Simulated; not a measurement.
# 72-atom supercell of rutile MgF2 with displaced atoms, uniform strain +2.6 %

Wanted: forces and gap of one displaced snapshot at several levels (PBEsol, HSE06 and r²SCAN).

Method: density functional theory, PAW datasets, plane waves.

### Step 1. The system as built

72 atoms (24 Mg, 48 F); a = 9.518 Å, b = 9.518 Å, c = 9.426 Å, α = 90.00°, β = 90.00°, γ = 90.00°. All atoms were shaken off their sites by about 0.12 Å along each axis.

Steps to follow: (2) PBEsol single point at the Γ point alone, on 1 × NVIDIA GB300 with 8 threads of Arm Neoverse-V2; (3) HSE06 single point at the Γ point alone, on 1 × NVIDIA GB300 with 8 threads of Arm Neoverse-V2; (4) r²SCAN single point at the Γ point alone, on 1 × NVIDIA GB300 with 8 threads of Arm Neoverse-V2.

### Step 2. PBEsol single point

in.yaml reads:

```yaml
crystal:
  lattice:
    - [9.518234, 0.000000, 0.000000]
    - [0.000000, 9.518234, 0.000000]
    - [0.000000, 0.000000, 9.425916]
  atoms:
    - { symbol: Mg, position: [0.978566, 0.018916, 0.979695] }
    - { symbol: Mg, position: [0.024866, 0.985822, 0.343538] }
    - { symbol: Mg, position: [0.994419, 0.991261, 0.652317] }
    - { symbol: Mg, position: [0.007599, 0.508335, 0.003688] }
    - { symbol: Mg, position: [0.004271, 0.488468, 0.341104] }
    - { symbol: Mg, position: [0.006176, 0.509511, 0.649267] }
    - { symbol: Mg, position: [0.483098, 0.023263, 0.996389] }
    - { symbol: Mg, position: [0.510783, 0.989972, 0.334998] }
    - { symbol: Mg, position: [0.508030, 0.027553, 0.668730] }
    - { symbol: Mg, position: [0.500652, 0.491838, 0.009091] }
    - { symbol: Mg, position: [0.504043, 0.491673, 0.337025] }
    - { symbol: Mg, position: [0.512758, 0.507553, 0.672612] }
    - { symbol: Mg, position: [0.242813, 0.250154, 0.175171] }
    - { symbol: Mg, position: [0.243879, 0.258065, 0.492126] }
    - { symbol: Mg, position: [0.249836, 0.239978, 0.849388] }
    - { symbol: Mg, position: [0.248733, 0.735777, 0.156314] }
    - { symbol: Mg, position: [0.247703, 0.726237, 0.497532] }
    - { symbol: Mg, position: [0.244998, 0.754988, 0.835459] }
    - { symbol: Mg, position: [0.743805, 0.240416, 0.159638] }
    - { symbol: Mg, position: [0.750196, 0.264124, 0.493312] }
    - { symbol: Mg, position: [0.762919, 0.248542, 0.811108] }
    - { symbol: Mg, position: [0.755071, 0.779907, 0.176513] }
    - { symbol: Mg, position: [0.750325, 0.764597, 0.489819] }
    - { symbol: Mg, position: [0.732939, 0.761341, 0.826328] }
    - { symbol: F, position: [0.171096, 0.151363, 0.981084] }
    - { symbol: F, position: [0.157584, 0.114025, 0.302201] }
    - { symbol: F, position: [0.150635, 0.158740, 0.675121] }
    - { symbol: F, position: [0.142745, 0.659415, 0.006641] }
    - { symbol: F, position: [0.167685, 0.651296, 0.337717] }
    - { symbol: F, position: [0.154910, 0.650452, 0.666444] }
    - { symbol: F, position: [0.641827, 0.155303, 0.025671] }
    - { symbol: F, position: [0.657425, 0.172621, 0.315482] }
    - { symbol: F, position: [0.646543, 0.171438, 0.662488] }
    - { symbol: F, position: [0.647694, 0.648441, 0.003059] }
    - { symbol: F, position: [0.636263, 0.635966, 0.317753] }
    - { symbol: F, position: [0.664765, 0.644424, 0.665572] }
    - { symbol: F, position: [0.344807, 0.337085, 0.993016] }
    - { symbol: F, position: [0.330302, 0.356143, 0.330070] }
    - { symbol: F, position: [0.346181, 0.355574, 0.683475] }
    - { symbol: F, position: [0.336695, 0.855317, 0.017844] }
    - { symbol: F, position: [0.363483, 0.849162, 0.329347] }
    - { symbol: F, position: [0.337086, 0.848711, 0.675614] }
    - { symbol: F, position: [0.837172, 0.356671, 0.021836] }
    - { symbol: F, position: [0.857683, 0.337522, 0.330563] }
    - { symbol: F, position: [0.845261, 0.364419, 0.669185] }
    - { symbol: F, position: [0.844459, 0.852307, 0.036126] }
    - { symbol: F, position: [0.832355, 0.852057, 0.328651] }
    - { symbol: F, position: [0.857347, 0.849086, 0.670486] }
    - { symbol: F, position: [0.129700, 0.389808, 0.172015] }
    - { symbol: F, position: [0.093216, 0.413368, 0.511631] }
    - { symbol: F, position: [0.085046, 0.411613, 0.823566] }
    - { symbol: F, position: [0.108708, 0.907712, 0.163516] }
    - { symbol: F, position: [0.104057, 0.912623, 0.472031] }
    - { symbol: F, position: [0.102100, 0.893721, 0.823208] }
    - { symbol: F, position: [0.612699, 0.425757, 0.156148] }
    - { symbol: F, position: [0.620048, 0.405372, 0.500978] }
    - { symbol: F, position: [0.588501, 0.394513, 0.845242] }
    - { symbol: F, position: [0.605006, 0.891414, 0.160280] }
    - { symbol: F, position: [0.584272, 0.894225, 0.506670] }
    - { symbol: F, position: [0.592704, 0.891628, 0.829651] }
    - { symbol: F, position: [0.394321, 0.109228, 0.145469] }
    - { symbol: F, position: [0.400552, 0.116610, 0.505116] }
    - { symbol: F, position: [0.398285, 0.087342, 0.834337] }
    - { symbol: F, position: [0.404435, 0.638472, 0.163335] }
    - { symbol: F, position: [0.403447, 0.626309, 0.501617] }
    - { symbol: F, position: [0.421540, 0.602975, 0.799108] }
    - { symbol: F, position: [0.886973, 0.087660, 0.159721] }
    - { symbol: F, position: [0.900400, 0.055689, 0.498574] }
    - { symbol: F, position: [0.898034, 0.096569, 0.835776] }
    - { symbol: F, position: [0.877845, 0.618369, 0.160959] }
    - { symbol: F, position: [0.900441, 0.613492, 0.485177] }
    - { symbol: F, position: [0.898428, 0.601918, 0.831524] }
kpoints:
  mp_grid: { grid: [1, 1, 1] }
hamiltonian:
  xc: pbesol
scf:
  occupations: { method: fermi_dirac, width: 0.01 }
output:
  forces: true
  eigenvalues: true
  stress: true
  populations: true
  eigenstates: { kpoints: [[0, 0, 0]], e_range: [-6.0, 6.0], localisation: true }
```

Only the run's report was kept, not its log:

| item | value |
| --- | --- |
| plane waves | 16735 |
| k points | 1 |
| bands | 360 |
| electrons | 576 |
| SCF iterations | 8 |
| free energy (eV) | -84415.4270 |
| E at zero smearing (eV) | -84415.4270 |
| Fermi energy (eV) | 5.204 |
| largest force (eV/Å) | 8.299 on atom 2 |
| pressure (GPa) | -0.25 |

It took 2.6 s on 1 × NVIDIA GB300 with 8 threads of Arm Neoverse-V2, shared host; peak host memory 1.9 GiB.

Spacing of the frontier levels at the Γ point alone: 4.43 eV (2.987 to 7.421 eV).

Frontier states and how far they spread:

| level (eV) | spin | filling | atoms sharing it | main element | its share | largest atom |
| --- | --- | --- | --- | --- | --- | --- |
| -0.47 | both | 2.00 | 2.6 | F | 0.97 | F34 (0.60) |
| -0.37 | both | 2.00 | 2.8 | F | 0.99 | F52 (0.58) |
| 0.00 | both | 2.00 | 1.5 | F | 0.99 | F34 (0.81) |
| 4.43 | both | 0.00 | 52.3 | F | 0.67 | – |

Forces on the displaced atoms, rms: Mg 3.27, F 2.49 eV/Å; the largest is 8.30 eV/Å.

### Step 3. HSE06 on the same atoms

Changes to in.yaml since step 2:

```diff
@@ -81,3 +81,3 @@
 hamiltonian:
-  xc: pbesol
+  xc: hse06
 scf:
@@ -87,3 +87,2 @@
   eigenvalues: true
-  stress: true
   populations: true
```

The log of this run was not kept. Its report gave:

| item | value |
| --- | --- |
| plane waves | 16735 |
| k points | 1 |
| bands | 360 |
| electrons | 576 |
| SCF iterations | 15 |
| outer exchange loops | 2 |
| free energy (eV) | -85079.9334 |
| E at zero smearing (eV) | -85079.9334 |
| Fermi energy (eV) | 4.780 |
| largest force (eV/Å) | 8.335 on atom 2 |

It took 16 s on 1 × NVIDIA GB300 with 8 threads of Arm Neoverse-V2, shared host; peak host memory 3.4 GiB.

Spacing of the frontier levels at the Γ point alone: 6.67 eV (1.446 to 8.115 eV).

The states next to the gap (eigenstates.tsv), from the top filled level:

| level (eV) | spin | filling | atoms sharing it | main element | its share | largest atom |
| --- | --- | --- | --- | --- | --- | --- |
| -0.45 | both | 2.00 | 3.8 | F | 0.98 | F34 (0.44) |
| -0.39 | both | 2.00 | 4.0 | F | 0.98 | F52 (0.38) |
| 0.00 | both | 2.00 | 1.5 | F | 0.99 | F34 (0.82) |
| 6.67 | both | 0.00 | 50.0 | F | 0.67 | – |

Root-mean-square force by element: Mg 3.31, F 2.53 eV/Å; the largest is 8.34 eV/Å.

Against PBEsol, the force components have a slope of 1.012 and differ by 0.060 eV/Å rms.

### Step 4. Single point with r²SCAN

Changes to in.yaml since step 3:

```diff
@@ -81,3 +81,3 @@
 hamiltonian:
-  xc: hse06
+  xc: r2scan
 scf:
```

From the report of the run (the log itself wasn't saved):

| item | value |
| --- | --- |
| plane waves | 21703 |
| k points | 1 |
| bands | 360 |
| electrons | 576 |
| SCF iterations | 8 |
| free energy (eV) | -85222.6497 |
| E at zero smearing (eV) | -85222.6497 |
| Fermi energy (eV) | 5.192 |
| largest force (eV/Å) | 8.453 on atom 2 |

It took 4.3 s on 1 × NVIDIA GB300 with 8 threads of Arm Neoverse-V2, shared host; peak host memory 2.9 GiB.

Spacing of the frontier levels at the Γ point alone: 5.33 eV (2.525 to 7.859 eV).

The states next to the gap (eigenstates.tsv), from the top filled level:

| level (eV) | spin | filling | atoms sharing it | main element | its share | largest atom |
| --- | --- | --- | --- | --- | --- | --- |
| -0.47 | both | 2.00 | 2.7 | F | 0.97 | F34 (0.59) |
| -0.39 | both | 2.00 | 3.0 | F | 0.99 | F52 (0.55) |
| 0.00 | both | 2.00 | 1.5 | F | 0.99 | F34 (0.82) |
| 5.33 | both | 0.00 | 50.4 | F | 0.68 | – |

Root-mean-square force by element: Mg 3.36, F 2.55 eV/Å; the largest is 8.45 eV/Å.

Against PBEsol, the force components have a slope of 1.025 and differ by 0.047 eV/Å rms.

### Step 5. Summary of results

```
 level         time  top filled to lowest empty (eV)  pressure (GPa)  force change (eV/Å rms)
PBEsol  2.6 s (GPU)                             4.43           -0.25                        0
 HSE06   16 s (GPU)                             6.67               -                    0.060
r²SCAN  4.3 s (GPU)                             5.33               -                    0.047
```

**Reading.** At the same k points, PBEsol gives a spacing 2.23 eV smaller and r²SCAN gives a spacing 1.33 eV smaller than the 6.67 eV of HSE06. The price of HSE06 is about 6.1 times the time of PBEsol here. HSE06 forces are 1 % stiffer than those of PBEsol by the slope, and differ by 0.06 eV/Å rms. With one k point the spacing samples only the states that fold onto it, so it can exceed the gap over the zone.
